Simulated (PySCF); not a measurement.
# TlCl (SMILES [Cl][Tl]): PBE/LANL2DZ (density fitting, core potential, NVE dynamics)

Wanted: molecular dynamics of TlCl. 

The results are computed with PySCF 2.14.0.

6 further runs of the same task are left out: 2 that didn't finish, 4 set aside as unsound or not needed.

## (1) The system as given

The species is TlCl (2 atoms), meant as a singlet with charge 0. As SMILES, `[Cl][Tl]`. The bond length is the measured one. The run starts from this shape.

Bond lengths: Cl1–Tl2 2.485 Å.

## (2) Molecular dynamics at PBE/LANL2DZ (density fitting, core potential, NVE dynamics)

Contents of job.py:

```python
import numpy
from pyscf import gto, dft
from pyscf import df
from pyscf import md

system = gto.M(
    atom='''
Cl       0.000000       0.000000       0.000000
Tl       0.000000       0.000000       2.484826
''',
    verbose=3,
    ecp={'Cl': 'lanl2dz', 'Tl': 'lanl2dz'},
    charge=0,
    basis='lanl2dz',
    max_memory=1860,
)

mf = dft.RKS(system)
mf.xc = 'pbe'
mf = mf.density_fit(auxbasis=df.aug_etb(system, beta=2.0))
veloc = md.distributions.MaxwellBoltzmannVelocity(system, T=500, rng=numpy.random.default_rng(517))
frames = []
dyn = md.integrators.VelocityVerlet(mf.nuc_grad_method().as_scanner(), dt=20.7, steps=25, veloc=veloc, incore_anyway=True, frames=frames)
dyn.run()
print('time (au)  E_pot  E_kin  E_tot')
for f in frames:
    print('%8.1f %15.8f %12.8f %15.8f' % (f.time, f.epot, f.ekin, f.etot))
```

Launch:

```sh
$ OMP_NUM_THREADS=1 python job.py
```

The log of the run:

```text
BOMD Time 0.00
converged SCF energy = -67.0464099890929
--------------- DFRKS_Scanner gradients ---------------
         x                y                z
0 Cl    -0.0000000000    -0.0000000000     0.0385582031
1 Tl     0.0000000000     0.0000000000    -0.0385583564
----------------------------------------------
----------- VelocityVerlet final geometry -----------
         x                y                z
0 Cl     0.0000000000     0.0000000000     0.0000000000
1 Tl     0.0000000000     0.0000000000     4.6956406072
----------------------------------------------
------------ VelocityVerlet final velocity -----------
         x                y                z
0 Cl    -0.0001054552     0.0000411498     0.0003470498
1 Tl    -0.0000714705    -0.0000717193    -0.0003351088
----------------------------------------------
Ekin =   0.0047145313887
Epot = -67.0464099890929
Etot = -67.0416954577042

BOMD Time 20.70

WARN: Mole.unit (angstrom) is changed to B

converged SCF energy = -67.0458713130877
--------------- DFRKS_Scanner gradients ---------------
         x                y                z
0 Cl     0.0000061020    -0.0000202658     0.0405055464
1 Tl    -0.0000061011     0.0000202627    -0.0405057770
----------------------------------------------
----------- VelocityVerlet final geometry -----------
         x                y                z
0 Cl    -0.0021829221     0.0008518015     0.0068603051
1 Tl    -0.0014794387    -0.0014845886     4.6888718128
----------------------------------------------
------------ VelocityVerlet final velocity -----------
         x                y                z
0 Cl    -0.0001054576     0.0000411580     0.0003149920
1 Tl    -0.0000714692    -0.0000717235    -0.0003184712
----------------------------------------------
Ekin =   0.0041762627924
Epot = -67.0458713130877
Etot = -67.0416950502953

BOMD Time 41.40
converged SCF energy = -67.0453496156578
--------------- DFRKS_Scanner gradients ---------------
         x                y                z
0 Cl     0.0000127822    -0.0000424519     0.0423514504
1 Tl    -0.0000127811     0.0000424481    -0.0423517611
----------------------------------------------
----------- VelocityVerlet final geometry -----------
         x                y                z
0 Cl    -0.0043659466     0.0017039432     0.0130406685
1 Tl    -0.0029588243    -0.0029693538     4.6824559015
----------------------------------------------
------------ VelocityVerlet final velocity -----------
         x                y                z
0 Cl    -0.0001054653     0.0000411835     0.0002813961
1 Tl    -0.0000714652    -0.0000717367    -0.0003010352
----------------------------------------------
Ekin =   0.0036549837310
Epot = -67.0453496156578
Etot = -67.0416946319268

BOMD Time 62.10
converged SCF energy = -67.044852128162
--------------- DFRKS_Scanner gradients ---------------
         x                y                z
0 Cl     0.0000200007    -0.0000664258     0.0440786666
1 Tl    -0.0000200000     0.0000664235    -0.0440790565
----------------------------------------------
----------- VelocityVerlet final geometry -----------
         x                y                z
0 Cl    -0.0065491857     0.0025567976     0.0185101041
1 Tl    -0.0044380985    -0.0044544887     4.6764089554
----------------------------------------------
------------ VelocityVerlet final velocity -----------
         x                y                z
0 Cl    -0.0001054786     0.0000412276     0.0002463514
1 Tl    -0.0000714583    -0.0000717596    -0.0002828473
----------------------------------------------
Ekin =   0.0031579151448
Epot = -67.0448521281620
Etot = -67.0416942130172

BOMD Time 82.80
converged SCF energy = -67.0443860173246
--------------- DFRKS_Scanner gradients ---------------
         x                y                z
0 Cl     0.0000276941    -0.0000919768     0.0456704228
1 Tl    -0.0000276944     0.0000919780    -0.0456708877
----------------------------------------------
----------- VelocityVerlet final geometry -----------
         x                y                z
0 Cl    -0.0087327605     0.0034107669     0.0232396181
1 Tl    -0.0059171985    -0.0059402023     4.6707460225
----------------------------------------------
------------ VelocityVerlet final velocity -----------
         x                y                z
0 Cl    -0.0001054979     0.0000412919     0.0002099610
1 Tl    -0.0000714483    -0.0000717930    -0.0002639610
----------------------------------------------
Ekin =   0.0026922138590
Epot = -67.0443860173246
Etot = -67.0416938034656

BOMD Time 103.50
converged SCF energy = -67.0439582318475
--------------- DFRKS_Scanner gradients ---------------
         x                y                z
0 Cl     0.0000357882    -0.0001188588     0.0471105903
1 Tl    -0.0000357902     0.0001188651    -0.0471111232
----------------------------------------------
----------- VelocityVerlet final geometry -----------
         x                y                z
0 Cl    -0.0109168003     0.0042662803     0.0272024908
1 Tl    -0.0073960572    -0.0074267173     4.6654809708
----------------------------------------------
------------ VelocityVerlet final velocity -----------
         x                y                z
0 Cl    -0.0001055237     0.0000413773     0.0001723413
1 Tl    -0.0000714349    -0.0000718373    -0.0002444366
----------------------------------------------
Ekin =   0.0022648183337
Epot = -67.0439582318475
Etot = -67.0416934135138

[... 1 line left out ...]
converged SCF energy = -67.0435753440528
[... 5 lines left out ...]
----------- VelocityVerlet final geometry -----------
[... 4 lines left out ...]
------------ VelocityVerlet final velocity -----------
[... 9 lines left out ...]
converged SCF energy = -67.0432433918892
[... 5 lines left out ...]
----------- VelocityVerlet final geometry -----------
[... 4 lines left out ...]
------------ VelocityVerlet final velocity -----------
[... 9 lines left out ...]
converged SCF energy = -67.0429677271131
[... 5 lines left out ...]
----------- VelocityVerlet final geometry -----------
[... 4 lines left out ...]
------------ VelocityVerlet final velocity -----------
[... 9 lines left out ...]
converged SCF energy = -67.042752875623
[... 5 lines left out ...]
----------- VelocityVerlet final geometry -----------
[... 4 lines left out ...]
------------ VelocityVerlet final velocity -----------
[... 9 lines left out ...]
converged SCF energy = -67.0426024157384
[... 5 lines left out ...]
----------- VelocityVerlet final geometry -----------
[... 4 lines left out ...]
------------ VelocityVerlet final velocity -----------
[... 9 lines left out ...]
converged SCF energy = -67.0425188796684
[... 5 lines left out ...]
----------- VelocityVerlet final geometry -----------
[... 4 lines left out ...]
------------ VelocityVerlet final velocity -----------
[... 9 lines left out ...]
converged SCF energy = -67.0425036823908
[... 5 lines left out ...]
----------- VelocityVerlet final geometry -----------
[... 4 lines left out ...]
------------ VelocityVerlet final velocity -----------
[... 9 lines left out ...]
converged SCF energy = -67.0425570821127
[... 5 lines left out ...]
----------- VelocityVerlet final geometry -----------
[... 4 lines left out ...]
------------ VelocityVerlet final velocity -----------
[... 9 lines left out ...]
converged SCF energy = -67.0426781733532
[... 5 lines left out ...]
----------- VelocityVerlet final geometry -----------
[... 4 lines left out ...]
------------ VelocityVerlet final velocity -----------
[... 9 lines left out ...]
converged SCF energy = -67.0428649109116
[... 5 lines left out ...]
----------- VelocityVerlet final geometry -----------
[... 4 lines left out ...]
------------ VelocityVerlet final velocity -----------
[... 9 lines left out ...]
converged SCF energy = -67.0431141689282
[... 5 lines left out ...]
----------- VelocityVerlet final geometry -----------
[... 4 lines left out ...]
------------ VelocityVerlet final velocity -----------
[... 8 lines left out ...]
BOMD Time 351.90
converged SCF energy = -67.0434218271923
--------------- DFRKS_Scanner gradients ---------------
         x                y                z
0 Cl     0.0001280848    -0.0004253879     0.0488891877
1 Tl    -0.0001280989     0.0004254315    -0.0488897707
----------------------------------------------
----------- VelocityVerlet final geometry -----------
         x                y                z
0 Cl    -0.0372128995     0.0148234496     0.0093293466
1 Tl    -0.0250968802    -0.0254159476     4.6362568952
----------------------------------------------
------------ VelocityVerlet final velocity -----------
         x                y                z
0 Cl    -0.0001063566     0.0000441437    -0.0003192524
1 Tl    -0.0000710026    -0.0000732733     0.0000106977
----------------------------------------------
Ekin =   0.0017289037669
Epot = -67.0434218271923
Etot = -67.0416929234253

BOMD Time 372.60
converged SCF energy = -67.0437828832113
--------------- DFRKS_Scanner gradients ---------------
         x                y                z
0 Cl     0.0001323094    -0.0004394173     0.0476938309
1 Tl    -0.0001323199     0.0004394491    -0.0476943548
----------------------------------------------
----------- VelocityVerlet final geometry -----------
         x                y                z
0 Cl    -0.0394155568     0.0157407949     0.0023104852
1 Tl    -0.0265660752    -0.0269345571     4.6366912990
----------------------------------------------
------------ VelocityVerlet final velocity -----------
         x                y                z
0 Cl    -0.0001064622     0.0000444944    -0.0003584138
1 Tl    -0.0000709478    -0.0000734553     0.0000310221
----------------------------------------------
Ekin =   0.0020896143388
Epot = -67.0437828832113
Etot = -67.0416932688725

BOMD Time 393.30
converged SCF energy = -67.0441915846251
--------------- DFRKS_Scanner gradients ---------------
         x                y                z
0 Cl     0.0001356354    -0.0004504618     0.0463254510
1 Tl    -0.0001356412     0.0004504783    -0.0463259078
----------------------------------------------
----------- VelocityVerlet final geometry -----------
         x                y                z
0 Cl    -0.0416204351     0.0166655164    -0.0055089833
1 Tl    -0.0280341174    -0.0284569950     4.6375412121
----------------------------------------------
------------ VelocityVerlet final velocity -----------
         x                y                z
0 Cl    -0.0001065709     0.0000448552    -0.0003965356
1 Tl    -0.0000708914    -0.0000736425     0.0000508071
----------------------------------------------
Ekin =   0.0024979368220
Epot = -67.0441915846251
Etot = -67.0416936478031

BOMD Time 414.00
converged SCF energy = -67.04464157638
--------------- DFRKS_Scanner gradients ---------------
         x                y                z
0 Cl     0.0001380270    -0.0004584025     0.0447986631
1 Tl    -0.0001380268     0.0004583999    -0.0447990460
----------------------------------------------
----------- VelocityVerlet final geometry -----------
         x                y                z
0 Cl    -0.0438275902     0.0175977996    -0.0141060887
1 Tl    -0.0295009780    -0.0299833575     4.6387947129
----------------------------------------------
------------ VelocityVerlet final velocity -----------
         x                y                z
0 Cl    -0.0001066818     0.0000452237    -0.0004334835
1 Tl    -0.0000708338    -0.0000738338     0.0000699828
----------------------------------------------
Ekin =   0.0029475263969
Epot = -67.0446415763800
Etot = -67.0416940499832

BOMD Time 434.70
converged SCF energy = -67.0451260567233
--------------- DFRKS_Scanner gradients ---------------
         x                y                z
0 Cl     0.0001394619    -0.0004631657     0.0431292071
1 Tl    -0.0001394546     0.0004631407    -0.0431295119
----------------------------------------------
----------- VelocityVerlet final geometry -----------
         x                y                z
0 Cl    -0.0460370623     0.0185377777    -0.0234552018
1 Tl    -0.0309666360    -0.0315137135     4.6404384994
----------------------------------------------
------------ VelocityVerlet final velocity -----------
         x                y                z
0 Cl    -0.0001067943     0.0000455974    -0.0004691355
1 Tl    -0.0000707754    -0.0000740277     0.0000884858
----------------------------------------------
Ekin =   0.0034315916987
Epot = -67.0451260567233
Etot = -67.0416944650246

BOMD Time 455.40
converged SCF energy = -67.0456379360945
--------------- DFRKS_Scanner gradients ---------------
         x                y                z
0 Cl     0.0001399317    -0.0004647228     0.0413336129
1 Tl    -0.0001399160     0.0004646717    -0.0413338381
----------------------------------------------
----------- VelocityVerlet final geometry -----------
         x                y                z
0 Cl    -0.0482488755     0.0194855306    -0.0335282984
1 Tl    -0.0324310792    -0.0330481043     4.6424580268
----------------------------------------------
------------ VelocityVerlet final velocity -----------
         x                y                z
0 Cl    -0.0001069076     0.0000459736    -0.0005033825
1 Tl    -0.0000707166    -0.0000742229     0.0001062597
----------------------------------------------
Ekin =   0.0039430533426
Epot = -67.0456379360945
Etot = -67.0416948827519

BOMD Time 476.10
converged SCF energy = -67.0461699933246
--------------- DFRKS_Scanner gradients ---------------
         x                y                z
0 Cl     0.0001394403    -0.0004630875     0.0394288694
1 Tl    -0.0001394152     0.0004630070    -0.0394290171
----------------------------------------------
----------- VelocityVerlet final geometry -----------
         x                y                z
0 Cl    -0.0504630376     0.0204410846    -0.0442952369
1 Tl    -0.0338943034    -0.0345865433     4.6448376512
----------------------------------------------
------------ VelocityVerlet final velocity -----------
         x                y                z
0 Cl    -0.0001070209     0.0000463498    -0.0005361291
1 Tl    -0.0000706578    -0.0000744182     0.0001232549
----------------------------------------------
Ekin =   0.0044746997986
Epot = -67.0461699933246
Etot = -67.0416952935261

BOMD Time 496.80
converged SCF energy = -67.0467150241546
--------------- DFRKS_Scanner gradients ---------------
         x                y                z
0 Cl     0.0001380041    -0.0004583139     0.0374321098
1 Tl    -0.0001379683     0.0004582003    -0.0374321851
----------------------------------------------
----------- VelocityVerlet final geometry -----------
         x                y                z
0 Cl    -0.0526795404     0.0214044122    -0.0557240437
1 Tl    -0.0353563131    -0.0361290160     4.6475607782
----------------------------------------------
------------ VelocityVerlet final velocity -----------
         x                y                z
0 Cl    -0.0001071334     0.0000467234    -0.0005672938
1 Tl    -0.0000705995    -0.0000746120     0.0001394290
----------------------------------------------
Ekin =   0.0050193356421
Epot = -67.0467150241546
Etot = -67.0416956885126
time (au)  E_pot  E_kin  E_tot
     0.0    -67.04640999   0.00471453    -67.04169546
    20.7    -67.04587131   0.00417626    -67.04169505
    41.4    -67.04534962   0.00365498    -67.04169463
[... 21 lines of this table left out ...]
   496.8    -67.04671502   0.00501934    -67.04169569
```

It took 21 s on 1 thread of Intel Xeon at 2.80GHz (Skylake/Cascade Lake), shared host; peak memory 0.25 GiB.

The path in brief:

| step | potential energy change (eV) |
| --- | --- |
| 0 | 0.0000 |
| 1 | 0.0147 |
| 2 | 0.0289 |
| 3 | 0.0424 |
| 4 | 0.0551 |
| 5 | 0.0667 |
| 6 | 0.0771 |
| 7 | 0.0862 |
| 8 | 0.0937 |
| 9 | 0.0995 |
| 10 | 0.1036 |
| 11 | 0.1059 |
| 12 | 0.1063 |
| 13 | 0.1048 |
| 14 | 0.1015 |
| 15 | 0.0965 |
| 16 | 0.0897 |
| 17 | 0.0813 |
| 18 | 0.0715 |
| 19 | 0.0604 |
| 20 | 0.0481 |
| 21 | 0.0349 |
| 22 | 0.0210 |
| 23 | 0.0065 |
| 24 | -0.0083 |
